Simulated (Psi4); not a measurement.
# CHBrF (SMILES F[CH]Br) at UM06-L/def2-SVP (sweep point 1)

Aim: the energy change on altering one bond length of CHBrF at UM06-L/def2-SVP (sweep point 1), from 2 runs. 

Program for the calculation: Psi4 1.11.

2 further runs of the same task are left out: 1 that didn't finish, 1 set aside as unsound or not needed.

## 1. The structure to begin with

The species is CHBrF (4 atoms), meant as a doublet with charge 0. As SMILES, `F[CH]Br`. The coordinates come from a PBE0-D4/def2-TZVP relaxation.

Bond lengths: F1–C2 1.322 Å, C2–Br3 1.863 Å, C2–H4 1.086 Å. Angles: F1–C2–Br3 115.3°, F1–C2–H4 114.5°, Br3–C2–H4 116.6°.

## 2. A single-point energy at UM06-L/def2-SVP (sweep point 1)

Input file calc.dat:

```
memory 1600 MB

molecule {
  0 2
  F     -0.273300    -1.047600     0.789100
  C      0.224500    -0.188500    -0.084400
  Br    -1.030200     0.869300    -0.965500
  H      1.134400     0.306500     0.240500
  symmetry c1
}

set basis def2-SVP
set reference uks
set puream true
set scf_type pk
set dft_radial_points 99
set dft_spherical_points 590
set maxiter 150

E, wfn = energy('m06-l', return_wfn=True)
print_variables()
```

On the command line:

```
$ psi4 -n 1 calc.dat calc.out
```

calc.out, cut to the lines that bear on the results:

```text
[...]
  Running in c1 symmetry.
[...]
  Nuclear repulsion =  155.414723972861935
[...]
  Multiplicity = 2
[...]
  Nalpha       = 26
  Nbeta        = 25
[...]
    Number of basis functions: 65
[...]
   @UKS iter   1: -2711.78680624130311   -1.28830e+00   2.12574e-02 ADIIS/DIIS
[...]
   @UKS iter  10: -2712.09556677102046   -6.98901e-09   4.01724e-07 DIIS
[...]
   @S^2 Observed:                7.545036834E-01
[...]
    Orbital Energies [Eh]
    ---------------------
    Alpha Occupied:
       1A   -482.091063     2A    -62.370309     3A    -56.094544
       4A    -56.091019     5A    -56.090448     6A    -24.544431
       7A    -10.188638     8A     -8.714032     9A     -6.492199
      10A     -6.478357    11A     -6.476996    12A     -2.563105
      13A     -2.560128    14A     -2.559174    15A     -2.548644
      16A     -2.548618    17A     -1.221651    18A     -0.789970
      19A     -0.628848    20A     -0.510021    21A     -0.469429
      22A     -0.457012    23A     -0.352499    24A     -0.310485
      25A     -0.286983    26A     -0.190012
    Alpha Virtual:
[...]
  @UKS Final Energy: -2712.09556677102046
   => Energetics <=
    Nuclear Repulsion Energy =            155.4147239728619354
    One-Electron Energy =               -4082.1093561903203408
    Two-Electron Energy =                1322.0829509134382533
    DFT Exchange-Correlation Energy =    -107.4838854670001780
    Empirical Dispersion Energy =           0.0000000000000000
    VV10 Nonlocal Energy =                  0.0000000000000000
    Total Energy =                      -2712.0955667710204580
[...]
 Multipole Moments:
 ------------------------------------------------------------------------------------
     Multipole            Electronic (a.u.)      Nuclear  (a.u.)        Total (a.u.)
 ------------------------------------------------------------------------------------
 L = 1.  Multiply by 2.5417464519 to convert [e a0] to [Debye]
 Dipole X            :         -3.3990734            3.7188110            0.3197376
 Dipole Y            :          2.7542723           -2.4958808            0.2583915
 Dipole Z            :         -2.8692516            2.9056500            0.0363984
 Magnitude           :                                                    0.4127023
[...]
```

It took 16 s on 1 thread of Intel Xeon Platinum 8259CL at 2.50GHz (Skylake/Cascade Lake), shared host; peak memory 1.1 GiB.

## 3. The distorted shape, same level

Input file input.inp:

```
memory 1600 mb

molecule {
  0 2
  F     -0.671540    -1.734880     1.487900
  C      0.224500    -0.188500    -0.084400
  Br    -1.030200     0.869300    -0.965500
  H      1.134400     0.306500     0.240500
  symmetry c1
}

set basis def2-SVP
set reference uks
set puream true
set scf_type pk
set dft_radial_points 99
set dft_spherical_points 590
set maxiter 150

energy("m06-l")
```

On the command line:

```
$ psi4 input.inp input.out -n 1
```

input.out, cut to the lines that bear on the results:

```text
[...]
  Running in c1 symmetry.
[...]
  Nuclear repulsion =  129.824651236950416
[...]
  Multiplicity = 2
[...]
  Nalpha       = 26
  Nbeta        = 25
[...]
    Number of basis functions: 65
[...]
   @UKS iter   1: -2711.50478896694722   -1.49420e+00   2.20649e-02 DIIS/ADIIS
[...]
   @UKS iter  21: -2711.95039224102402   -4.03788e-08   4.86313e-07 DIIS
[...]
   @S^2 Observed:                1.179191355E+00
[...]
    Orbital Energies [Eh]
    ---------------------
    Alpha Occupied:
       1A   -482.142438     2A    -62.420774     3A    -56.145172
       4A    -56.141586     5A    -56.141130     6A    -24.429789
       7A    -10.215539     8A     -8.763556     9A     -6.541619
      10A     -6.528118    11A     -6.526473    12A     -2.612531
      13A     -2.609711    14A     -2.608544    15A     -2.598335
      16A     -2.598302    17A     -0.967179    18A     -0.834843
      19A     -0.648731    20A     -0.457629    21A     -0.372819
      22A     -0.365965    23A     -0.293895    24A     -0.265395
      25A     -0.264700    26A     -0.246453
    Alpha Virtual:
[...]
  @UKS Final Energy: -2711.95039224102402
   => Energetics <=
    Nuclear Repulsion Energy =            129.8246512369504160
    One-Electron Energy =               -4030.4042032358611323
    Two-Electron Energy =                1295.9628445788330282
    DFT Exchange-Correlation Energy =    -107.3336848209462744
    Empirical Dispersion Energy =           0.0000000000000000
    VV10 Nonlocal Energy =                  0.0000000000000000
    Total Energy =                      -2711.9503922410240193
[...]
 Multipole Moments:
 ------------------------------------------------------------------------------------
     Multipole            Electronic (a.u.)      Nuclear  (a.u.)        Total (a.u.)
 ------------------------------------------------------------------------------------
 L = 1.  Multiply by 2.5417464519 to convert [e a0] to [Debye]
 Dipole X            :         -3.0744163            3.5193304            0.4449140
 Dipole Y            :          4.0860483           -2.8401432            1.2459051
 Dipole Z            :         -4.1627074            3.2556828           -0.9070246
 Magnitude           :                                                    1.6040329
[...]
```

Wall time 30 s (1 thread of Intel Xeon Platinum 8259CL at 2.50GHz (Skylake/Cascade Lake), shared host); peak memory 1 GiB.

## 4. Summary of results

Level: UM06-L/def2-SVP (sweep point 1).

```
                                                         quantity           value
                                        first shape: total energy  -2712.09557 Eh
                                       first shape: dipole moment          1.05 D
                  first shape: HOMO energy (highest over α and β)        -5.17 eV
                   first shape: LUMO energy (lowest over α and β)        -2.72 eV
                                                first shape: ⟨S²⟩           0.755
                                    distorted shape: total energy  -2711.95039 Eh
                                   distorted shape: dipole moment          4.08 D
              distorted shape: HOMO energy (highest over α and β)        -6.71 eV
               distorted shape: LUMO energy (lowest over α and β)        -5.29 eV
                                            distorted shape: ⟨S²⟩           1.179
energy change with the F1–C2 bond stretched from 1.322 to 2.380 Å        3.950 eV
```

With the F1–C2 bond stretched from 1.322 to 2.380 Å the energy rises by 3.95 eV (91 kcal/mol). The first shape isn't relaxed at this level, so the change isn't measured from a minimum. ⟨S²⟩ (distorted shape) is 1.18 where a pure doublet has 0.75: the reference is spin-contaminated.
